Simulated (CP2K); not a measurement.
# CH7FSiSn (SMILES [F][SnH2][CH2][SiH3]) at GFN2-xTB

Aim: the energy difference between two shapes of CH7FSiSn at GFN2-xTB, from 2 runs. 

The calculation is run with CP2K 2026.2.

2 further runs of the same task are left out: 2 set aside as unsound or not needed.

### Step 1. The structure to begin with

CH7FSiSn: 11 atoms, total charge 0, spin state singlet. As SMILES, `[F][SnH2][CH2][SiH3]`. The shape comes from GFN2-xTB, which is rough for such elements, and wasn't checked as a minimum. This is one conformer, not always the lowest.

Bond lengths: F1–Sn2 1.956 Å, Sn2–C3 2.164 Å, C3–Si4 1.907 Å, Sn2–H5 1.698 Å, Sn2–H6 1.706 Å, C3–H7 1.087 Å, C3–H8 1.088 Å, Si4–H9 1.457 Å, Si4–H10 1.465 Å, Si4–H11 1.465 Å. Some angles: F1–Sn2–C3 103.6°, Sn2–C3–Si4 114.1°, F1–Sn2–H5 100.6°, F1–Sn2–H6 100.6°, C3–Sn2–H5 119.6°, C3–Sn2–H6 119.0°, Sn2–C3–H7 107.4°, Sn2–C3–H8 105.7°, Si4–C3–H7 111.0°, Si4–C3–H8 110.7°.

### Step 2. Energy and gradient at GFN2-xTB

Input file gas.inp:

```
&GLOBAL
    PROJECT_NAME gas
    RUN_TYPE ENERGY_FORCE
    PRINT_LEVEL MEDIUM
&END GLOBAL
&FORCE_EVAL
    METHOD Quickstep
    &DFT
        CHARGE 0
        MULTIPLICITY 1
        &QS
            METHOD XTB
            EPS_DEFAULT 1.0E-10
            &XTB
                GFN_TYPE TBLITE
                &TBLITE
                    METHOD GFN2
                &END TBLITE
                CHECK_ATOMIC_CHARGES F
            &END XTB
        &END QS
        &POISSON
            PERIODIC NONE
            POISSON_SOLVER ANALYTIC
        &END POISSON
        &SCF
            SCF_GUESS ATOMIC
            EPS_SCF 1.0E-07
            MAX_SCF 150
            ADDED_MOS 4
            &DIAGONALIZATION
                ALGORITHM STANDARD
            &END DIAGONALIZATION
            &MIXING
                METHOD DIRECT_P_MIXING
                ALPHA 0.4
            &END MIXING
        &END SCF
        &PRINT
            &MOMENTS
                PERIODIC F
                REFERENCE COM
                MAX_MOMENT 1
            &END MOMENTS
            &MO ON
                ENERGIES T
                OCCUPATION_NUMBERS T
                NDIGITS 6
                &EACH
                    QS_SCF 0
                &END EACH
                ADD_LAST NUMERIC
            &END MO
            &HIRSHFELD OFF
            &END HIRSHFELD
        &END PRINT
    &END DFT
    &SUBSYS
        &CELL
            ABC [angstrom] 15.5 17.5 16
            PERIODIC NONE
        &END CELL
        &COORD
            F      6.011635    10.525380     8.343050
            Sn     7.951995    10.504960     8.586530
            C      8.425035     8.397070     8.718720
            Si     7.952385     7.395030     7.166580
            H      8.445855    11.392620     7.225690
            H      8.103065    11.476660     9.980880
            H      9.488365     8.314330     8.927830
            H      7.888095     8.029460     9.591220
            H      6.511015     7.441260     6.962290
            H      8.671235     7.954300     6.019120
            H      8.402005     6.023340     7.416630
        &END COORD
    &END SUBSYS
    &PRINT
        &FORCES ON
        &END FORCES
    &END PRINT
&END FORCE_EVAL
```

Started as:

```bash
$ OMP_NUM_THREADS=1 cp2k.psmp -i gas.inp -o gas.out
```

What it wrote:

```text
CP2K| version string:                                       CP2K version 2026.2
[...]
 GLOBAL| Method name                                                        CP2K
[...]
 GLOBAL| Run type                                                   ENERGY_FORCE
[...]
                             - Atoms:                                         11
[...]
                             - Spherical basis functions:                     33
[...]
 Number of electrons:                                                         26
[...]
  *** SCF run converged in    22 steps ***
[...]
  Fermi energy:                                                -0.26972863960342
[...]
 TB_DIPOLE| Moment [Debye]          2.96582584      -1.65644278      -0.34601683
 TB_DIPOLE| Derivative [a.u.]       0.00000000       0.00000000       0.00000000
[...]
 ENERGY| Total FORCE_EVAL ( QS ) energy [hartree]            -14.259685718061551
 FORCES| Atomic forces [hartree/bohr]
 FORCES|   Atom     x               y               z               |f|
 FORCES|      1  1.71718363E-05 -1.18171118E-05  2.14285680E-05   2.98948092E-05
 FORCES|      2 -4.33188773E-05  4.75096296E-05  5.42499960E-05   8.41234337E-05
 FORCES|      3 -1.42447729E-04 -2.89307592E-05 -2.62328538E-05   1.47704120E-04
 FORCES|      4  1.08000657E-04  1.40033526E-04 -7.44071662E-05   1.91859211E-04
 FORCES|      5  3.02331064E-06  2.60801120E-05 -1.73539023E-05   3.14717424E-05
 FORCES|      6  2.85071846E-05 -1.02123609E-04 -8.21562748E-05   1.34132563E-04
 FORCES|      7  2.34177370E-04  8.00898499E-05  6.82504292E-06   2.47588380E-04
 FORCES|      8 -7.52894821E-05 -4.43250671E-05  6.99755844E-05   1.11936590E-04
 FORCES|      9 -1.34232023E-04 -1.28660989E-05 -4.59935135E-05   1.42475176E-04
 FORCES|     10  1.53504942E-05 -7.20044104E-05  5.76649758E-05   9.35174969E-05
 FORCES|     11 -1.09427408E-05 -2.16460619E-05  3.59995434E-05   4.34080949E-05
 FORCES| Sum     4.36950416E-17 -7.73849301E-18 -6.25449128E-18
 FORCES| Total atomic force                                       4.48136095E-17
[...]
```

Run time: 1.1 s. Hardware: 1 thread of Intel Xeon Platinum 8488C (Sapphire Rapids), shared host; peak memory 0.19 GiB.

### Step 3. The distorted shape, same level

Input file mol.inp:

```
&GLOBAL
    PROJECT mol
    RUN_TYPE ENERGY_FORCE
    PRINT_LEVEL MEDIUM
&END GLOBAL

&FORCE_EVAL
    METHOD QS
    &DFT
        CHARGE 0
        MULTIPLICITY 1
        &QS
            METHOD XTB
            EPS_DEFAULT 1.0E-10
            &XTB
                GFN_TYPE TBLITE
                &TBLITE
                    METHOD GFN2
                &END TBLITE
                CHECK_ATOMIC_CHARGES F
            &END XTB
        &END QS
        &POISSON
            PERIODIC NONE
            POISSON_SOLVER ANALYTIC
        &END POISSON
        &SCF
            SCF_GUESS ATOMIC
            EPS_SCF 1.0E-07
            MAX_SCF 150
            ADDED_MOS 4
            &DIAGONALIZATION
                ALGORITHM STANDARD
            &END DIAGONALIZATION
            &MIXING
                METHOD DIRECT_P_MIXING
                ALPHA 0.4
            &END MIXING
        &END SCF
        &PRINT
            &MOMENTS
                PERIODIC F
                REFERENCE COM
                MAX_MOMENT 1
            &END MOMENTS
            &MO ON
                ENERGIES T
                OCCUPATION_NUMBERS T
                NDIGITS 6
                &EACH
                    QS_SCF 0
                &END EACH
                ADD_LAST NUMERIC
            &END MO
            &HIRSHFELD OFF
            &END HIRSHFELD
        &END PRINT
    &END DFT
    &SUBSYS
        &CELL
            ABC [angstrom] 15.5 17.5 16
            PERIODIC NONE
        &END CELL
        &COORD
            F      6.022000    10.501360     8.317687
            Sn     7.963631    10.460402     8.599052
            C      8.379419     8.396804     8.713994
            Si     7.971642     7.427388     7.213498
            H      8.444504    11.354580     7.231288
            H      8.113385    11.514792     9.994362
            H      9.478000     8.295310     8.927252
            H      7.897842     8.032558     9.586298
            H      6.529465     7.403450     6.989272
            H      8.685439     7.924824     6.005638
            H      8.414677     5.985208     7.427266
        &END COORD
    &END SUBSYS
    &PRINT
        &FORCES ON
        &END FORCES
    &END PRINT
&END FORCE_EVAL
```

Started as:

```bash
$ OMP_NUM_THREADS=1 cp2k.psmp mol.inp > mol.out
```

What it wrote:

```text
CP2K| version string:                                       CP2K version 2026.2
[...]
 GLOBAL| Method name                                                        CP2K
[...]
 GLOBAL| Run type                                                   ENERGY_FORCE
[...]
                             - Atoms:                                         11
[...]
                             - Spherical basis functions:                     33
[...]
 Number of electrons:                                                         26
[...]
  *** SCF run converged in    22 steps ***
[...]
  Fermi energy:                                                -0.27483425096921
[...]
 TB_DIPOLE| Moment [Debye]          3.00391808      -1.52588702      -0.14309400
 TB_DIPOLE| Derivative [a.u.]       0.00000000       0.00000000       0.00000000
[...]
 ENERGY| Total FORCE_EVAL ( QS ) energy [hartree]            -14.253360804121586
 FORCES| Atomic forces [hartree/bohr]
 FORCES|   Atom     x               y               z               |f|
 FORCES|      1  1.27662008E-03 -5.88644778E-04  7.26111972E-04   1.58224527E-03
 FORCES|      2 -5.35513174E-03  2.27360378E-02  2.31902792E-03   2.34730216E-02
 FORCES|      3  4.00486785E-02  5.46253913E-03  1.62904278E-02   4.35788253E-02
 FORCES|      4 -4.22711306E-03 -3.33589024E-02 -3.25665312E-02   4.68109368E-02
 FORCES|      5  6.73780590E-04 -1.34103543E-03  5.52078840E-04   1.59910830E-03
 FORCES|      6 -1.59182944E-04 -6.00280722E-03 -5.23511219E-03   7.96651953E-03
 FORCES|      7 -1.52858341E-02  3.18601006E-03 -3.35843410E-03   1.59714265E-02
 FORCES|      8 -1.10937082E-02 -6.74594478E-03  1.39125390E-02   1.90298943E-02
 FORCES|      9  3.34097708E-04  1.40681441E-03 -3.81369688E-05   1.44644477E-03
 FORCES|     10 -3.03049209E-03 -5.05091164E-04  7.62133071E-03   8.21727943E-03
 FORCES|     11 -3.18171465E-03  1.57510244E-02 -2.23301818E-04   1.60707169E-02
 FORCES| Sum    -2.60208521E-18 -9.02056208E-17 -5.70832444E-17
 FORCES| Total atomic force                                       1.06781654E-16
[...]
```

Wall time 1.1 s (1 thread of Intel Xeon Platinum 8488C (Sapphire Rapids), shared host); peak memory 0.19 GiB.

### Step 4. Outcome

At GFN2-xTB:

```
                                                  quantity         value
                                 first shape: total energy  -14.25969 Eh
    first shape: dipole moment (from atomic charges alone)        3.41 D
                                  first shape: HOMO energy     -11.40 eV
                                  first shape: LUMO energy      -6.44 eV
                                first shape: HOMO–LUMO gap       4.95 eV
                     first shape: largest force on an atom    0.013 eV/Å
                             distorted shape: total energy  -14.25336 Eh
distorted shape: dipole moment (from atomic charges alone)        3.37 D
                              distorted shape: HOMO energy     -11.54 eV
                              distorted shape: LUMO energy      -6.58 eV
                            distorted shape: HOMO–LUMO gap       4.96 eV
                 distorted shape: largest force on an atom    2.407 eV/Å
                    energy change with the atoms displaced      0.172 eV
```

**Reading.** With the atoms displaced the energy rises by 0.17 eV (16.6 kJ/mol). The dipole (first shape) comes from point charges on the atoms alone, without atomic dipoles, so it is partial. The dipole (distorted shape) comes from point charges on the atoms alone, without atomic dipoles, so it is partial.
